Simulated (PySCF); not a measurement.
# C₆H₈F+: a tour of settings, part 2 of 2

PySCF 2.14.0. Atoms count from 0. The steps go on from the part before.

## Step 4: Shielding tensors: TPSS/ANO-RCC-VDZP

Job settings and geometry (Å):

```
{"job": {"kind": "nmr", "xc": "TPSS", "basis": "ANO-RCC-VDZP", "pop": true, "scf": {"max_cycle": 81}}, "charge": 1, "multiplicity": 1}
C      2.657088    -0.214995     0.269494
C      1.386883     0.237262    -0.321770
C      0.629728     1.137337    -1.123632
C     -0.040556     0.057589    -0.494922
C     -1.280797    -0.716869    -0.166892
C     -2.364427     0.189679     0.540435
F     -0.933589    -1.805412     0.659018
H      3.532028     0.042786    -0.386338
H      2.630581    -1.310240     0.517373
H      2.807309     0.340291     1.241710
H      0.574086     2.022400    -1.773592
H     -1.708752    -1.155664    -1.124711
H     -2.683952     1.018443    -0.138385
H     -3.251700    -0.447978     0.785504
H     -1.958475     0.613600     1.494138
```

With the program's defaults for keys left out, this is: TPSS/ANO-RCC-VDZP.

What it wrote:

```text
NotImplementedError: meta-GGA GIAO
```

Wall time 41 s (1 thread of Intel Xeon 6975P-C, shared host); peak memory 0.51 GiB.

Diagnosis: This response code has no terms for the kinetic-energy density, so it refuses meta-GGA functionals here. Besides, the coordinates were scaled in this input. The remedy is to take a GGA or a hybrid, or another code, and undo the other change.

## Step 5: Ultraviolet spectrum: OPBE/Sadlej pVTZ

Job settings and geometry (Å):

```
{"job": {"kind": "uv", "xc": "OPBE", "basis": "Sadlej pVTZ", "nstates": 3, "ntriplets": 5, "tda": false, "scf": {"guess": "sap"}}, "charge": 1, "multiplicity": 1}
C      2.579697    -0.208733     0.261645
C      1.346488     0.230351    -0.312398
C      0.611386     1.104211    -1.090905
C     -0.039375     0.055912    -0.480507
C     -1.243492    -0.695989    -0.162031
C     -2.295560     0.184154     0.524694
F     -0.906397    -1.752827     0.639823
H      3.429153     0.041540    -0.375085
H      2.553962    -1.272078     0.502304
H      2.725543     0.330380     1.205544
H      0.557365     1.963495    -1.721934
H     -1.658983    -1.122004    -1.091952
H     -2.605779     0.988780    -0.134354
H     -3.156990    -0.434930     0.762625
H     -1.901432     0.595728     1.450619
```

With the program's defaults for keys left out, this is: TDDFT OPBE/Sadlej pVTZ, vertical, gas phase, core orbitals frozen in the response.

What it wrote:

```text
final grid: 121832 points
cycle   1  E = -321.8520231378  dE =  8.461e+00  |g| = 5.359e+00  |ddm| = 2.778e+02
cycle   2  E = -292.1989085385  dE =  2.965e+01  |g| = 9.520e+00  |ddm| = 1.048e+03
cycle   3  E = -331.4439634340  dE = -3.925e+01  |g| = 2.486e+00  |ddm| = 1.058e+03
cycle   4  E = -324.2224522611  dE =  7.222e+00  |g| = 4.275e+00  |ddm| = 2.705e+01
cycle   5  E = -332.1918802808  dE = -7.969e+00  |g| = 1.577e+00  |ddm| = 2.445e+01
cycle   6  E = -332.7231036135  dE = -5.312e-01  |g| = 8.852e-01  |ddm| = 1.163e+01
cycle   7  E = -332.8424069660  dE = -1.193e-01  |g| = 4.789e-01  |ddm| = 1.273e+01
cycle   8  E = -332.8612298185  dE = -1.882e-02  |g| = 3.760e-01  |ddm| = 6.285e+00
cycle   9  E = -332.8874313450  dE = -2.620e-02  |g| = 1.735e-01  |ddm| = 5.166e+00
cycle  10  E = -332.8923854225  dE = -4.954e-03  |g| = 1.015e-01  |ddm| = 4.153e+00
cycle  11  E = -332.8946850035  dE = -2.300e-03  |g| = 1.698e-02  |ddm| = 1.849e+00
cycle  12  E = -332.8947436819  dE = -5.868e-05  |g| = 9.848e-03  |ddm| = 2.573e-01
cycle  13  E = -332.8947641039  dE = -2.042e-05  |g| = 1.092e-03  |ddm| = 7.429e-02
cycle  14  E = -332.8947643637  dE = -2.598e-07  |g| = 4.319e-04  |ddm| = 2.667e-02
cycle  15  E = -332.8947644117  dE = -4.809e-08  |g| = 9.029e-05  |ddm| = 3.192e-03
cycle  16  E = -332.8947644130  dE = -1.221e-09  |g| = 6.032e-05  |ddm| = 1.058e-03
cycle  17  E = -332.8947644137  dE = -7.074e-10  |g| = 3.123e-05  |ddm| = 6.800e-04
converged SCF energy = -332.8947644137

Static polarisability (au): isotropic 65.285, principal 48.350 63.068 84.436

Singlet excitations
state   eV       nm        f      main configurations
  1   5.0064    247.7   0.00421   H->L 0.91, H->L+1 0.08
  2   5.2467    236.3   0.00156   H-1->L 0.94
  3   5.3607    231.3   0.05800   H->L+1 0.90

Triplet excitations (Tamm-Dancoff, eV): 4.7873 5.0327 5.0654 5.2924 5.7357
```

Run time: 60 s. Hardware: 1 thread of Intel Xeon 6975P-C, shared host; peak memory 0.7 GiB.

The orbitals next to the gap, with their largest atomic shares:

```
orbital      eV                       atoms
 HOMO−3  -14.06  C5 39 %, H14 19 %, F6 14 %
 HOMO−2  -13.66   F6 21 %, C5 16 %, C3 12 %
 HOMO−1  -12.92   F6 44 %, C4 13 %, C5 11 %
   HOMO  -12.64   F6 51 %, C4 16 %, C5 12 %
   LUMO   -7.74   C2 47 %, C3 22 %, C1 14 %
 LUMO+1   -7.50    C1 38 %, C3 30 %, C0 8 %
 LUMO+2   -4.43    H9 11 %, H8 10 %, H7 9 %
```

With each of the 3 states as a Gaussian band of 0.4 eV half-width at 1/e, the curve within the window shown has maxima at 232 nm (ε 2,500) L/(mol cm). Beyond the last state computed it falls off for lack of states. The curve at chosen wavelengths:

(nm, ε (L/mol/cm)): (219, 1371), (221, 1640), (224, 2013), (226, 2216), (229, 2421), (231, 2481), (234, 2454), (236, 2364), (239, 2146), (241, 1962), (244, 1657), (246, 1450), (249, 1154), (251, 974), (254, 738), (256, 606), (259, 442), (261, 355), (264, 251), (266, 198), (269, 137), (271, 106), (274, 72), (276, 55), (279, 37), (281, 28)

Leading natural transition orbitals of singlet state 3: the hole lies on F6 59 %; H11 10 %; C4, C5 about 8 % each; the particle on C3 43 %; C1 30 %.

Leading natural transition orbitals of singlet state 1: the hole lies on F6 55 %; H11 13 %; C4, C5 about 9 % each; the particle on C2 44 %; C1 25 %; H10 12 %.

Further results of this job:

```csv
property,computed
polarisability (Å³),9.67
HOMO–LUMO gap (eV),4.90
−ε(HOMO) (eV),12.64
```

## Step 6: TDDFT and polarisability: HSE06/3-21G

Settings changed since step 5:

```diff
@@ -1,2 +1,2 @@
-{"job": {"kind": "uv", "xc": "OPBE", "basis": "Sadlej pVTZ", "nstates": 3, "ntriplets": 5, "tda": false, "scf": {"guess": "sap"}}, "charge": 1, "multiplicity": 1}
+{"job": {"kind": "uv", "xc": "HSE06", "basis": "3-21G", "nstates": 6, "ntriplets": 5, "tda": false, "scf": {"aux": "def2-universal-jkfit"}}, "charge": 1, "multiplicity": 1}
 C      2.579697    -0.208733     0.261645
```

Method: TDDFT HSE06/3-21G, vertical, gas phase, core orbitals frozen in the response.

What it wrote:

```text
final grid: 121832 points
cycle   1  E = -330.6911120936  dE =  1.189e+00  |g| = 5.506e-01  |ddm| = 3.878e+00
cycle   2  E = -330.6309882849  dE =  6.012e-02  |g| = 8.283e-01  |ddm| = 2.258e+00
cycle   3  E = -330.7587275725  dE = -1.277e-01  |g| = 6.492e-02  |ddm| = 1.239e+00
cycle   4  E = -330.7593413049  dE = -6.137e-04  |g| = 3.954e-02  |ddm| = 1.198e-01
cycle   5  E = -330.7597115785  dE = -3.703e-04  |g| = 8.636e-03  |ddm| = 5.245e-02
cycle   6  E = -330.7597294391  dE = -1.786e-05  |g| = 1.222e-03  |ddm| = 1.285e-02
cycle   7  E = -330.7597297739  dE = -3.348e-07  |g| = 4.303e-04  |ddm| = 1.913e-03
cycle   8  E = -330.7597298177  dE = -4.383e-08  |g| = 8.861e-05  |ddm| = 5.385e-04
cycle   9  E = -330.7597298194  dE = -1.622e-09  |g| = 4.281e-05  |ddm| = 1.433e-04
cycle  10  E = -330.7597298198  dE = -4.704e-10  |g| = 8.667e-06  |ddm| = 6.336e-05
converged SCF energy = -330.7597298198

Static polarisability (au): isotropic 54.014, principal 36.694 53.479 71.868

Singlet excitations
state   eV       nm        f      main configurations
  1   5.7941    214.0   0.06672   H->L 0.87, H->L+1 0.12
  2   5.9856    207.1   0.03472   H->L+1 0.72, H-1->L 0.17, H->L 0.09
  3   6.0046    206.5   0.00609   H-1->L 0.69, H->L+1 0.15, H-1->L+1 0.11
  4   6.1967    200.1   0.00194   H-1->L+1 0.83, H-1->L 0.10
  5   6.8603    180.7   0.01441   H-2->L 0.44, H-2->L+1 0.36
  6   6.9582    178.2   0.00207   H-2->L 0.35, H-2->L+1 0.34, H-4->L+1 0.15

Triplet excitations (Tamm-Dancoff, eV): 5.3364 5.6144 5.6453 5.9716 6.4044
```

It took 8.4 s on 1 thread of Intel Xeon 6975P-C, shared host; peak memory 0.52 GiB.

This run: HOMO -13.36 eV, LUMO -7.20 eV; lowest singlet 5.79 eV.

## Step 7: Run by run: electronic excitations

Excitations and ground-state properties, with basis size and wall time:

```
             run  lowest singlet (eV)  brightest (eV)      f  gap (eV)  α (Å³)  functions   time
OPBE/Sadlej pVTZ                 5.01            5.36  0.058      4.90    9.67        240   60 s
     HSE06/3-21G                 5.79            5.79  0.067      6.17    8.00         79  8.4 s
```

## Step 8: Outcome

What follows sums up all 2 parts.

| quantity | value |
| --- | --- |
| largest coupling of the table (mPW1PW91/6-311G**) | ¹J(C,F) C4–F6, -237.1 Hz |
| ¹³C shifts against TMS (B97-D/pcSseg-1) | 186.9, 183.2, 162.9, 93.0, 23.5, 15.7 ppm |
| ¹H shifts against TMS (B97-D/pcSseg-1, means over atoms taken as alike) | 9.68, 7.00, 3.75, 2.28 ppm |
| ¹⁹F shifts against CFCl3 (B97-D/pcSseg-1) | -219.6 ppm |
| lowest singlet (OPBE/Sadlej pVTZ) | 5.01 eV (248 nm), f = 0.004 |
| brightest single state of those computed | state 3, 5.36 eV, f = 0.058 |
| lowest triplet | 4.79 eV |
| range of the lowest singlet | 5.01 to 5.79 eV |
| property runs in this session | 5, of which 1 failed and 0 gave unsound results |

Single values in the summary come from the first sound run of each kind (mPW1PW91/6-311G**; B97-D/pcSseg-1; OPBE/Sadlej pVTZ), which need not be the best level. Of the pairs tabulated at mPW1PW91/6-311G**, C4–F6 couples most strongly (-237.1 Hz; Fermi contact -276.3 Hz). Couplings across rotatable bonds belong to this one conformer; where others are populated, the observed values are averages. At B97-D/pcSseg-1, counted by nearest atom on the grid, the HOMO lies on F6 53 %; H11 13 %, the LUMO on C2 46 %; C3 23 %. The first singlet state (HOMO→LUMO 0.91, HOMO→LUMO+1 0.08) lies at 5.01 eV and is weak; of the 3 states computed, the strongest absorption comes from state 3 at 5.36 eV (the last computed, so partners may be missing). The lowest triplet lies 0.22 eV below the lowest singlet (triplets in Tamm-Dancoff, singlets in full TDDFT). The lowest singlet moves an electron between orbitals on different atoms, a charge-transfer state, which OPBE without long-range exact exchange places too low; its energy and rank are unsure. The lowest singlet runs from 5.01 eV (OPBE/Sadlej pVTZ) to 5.79 eV (HSE06/3-21G), while the orbital gap spans 4.90 to 6.17 eV. The lowest state need not be the same one in every run. The runs solved for a few states only, so the brightest column depends on that window. Couplings from bases without tight functions are rough.
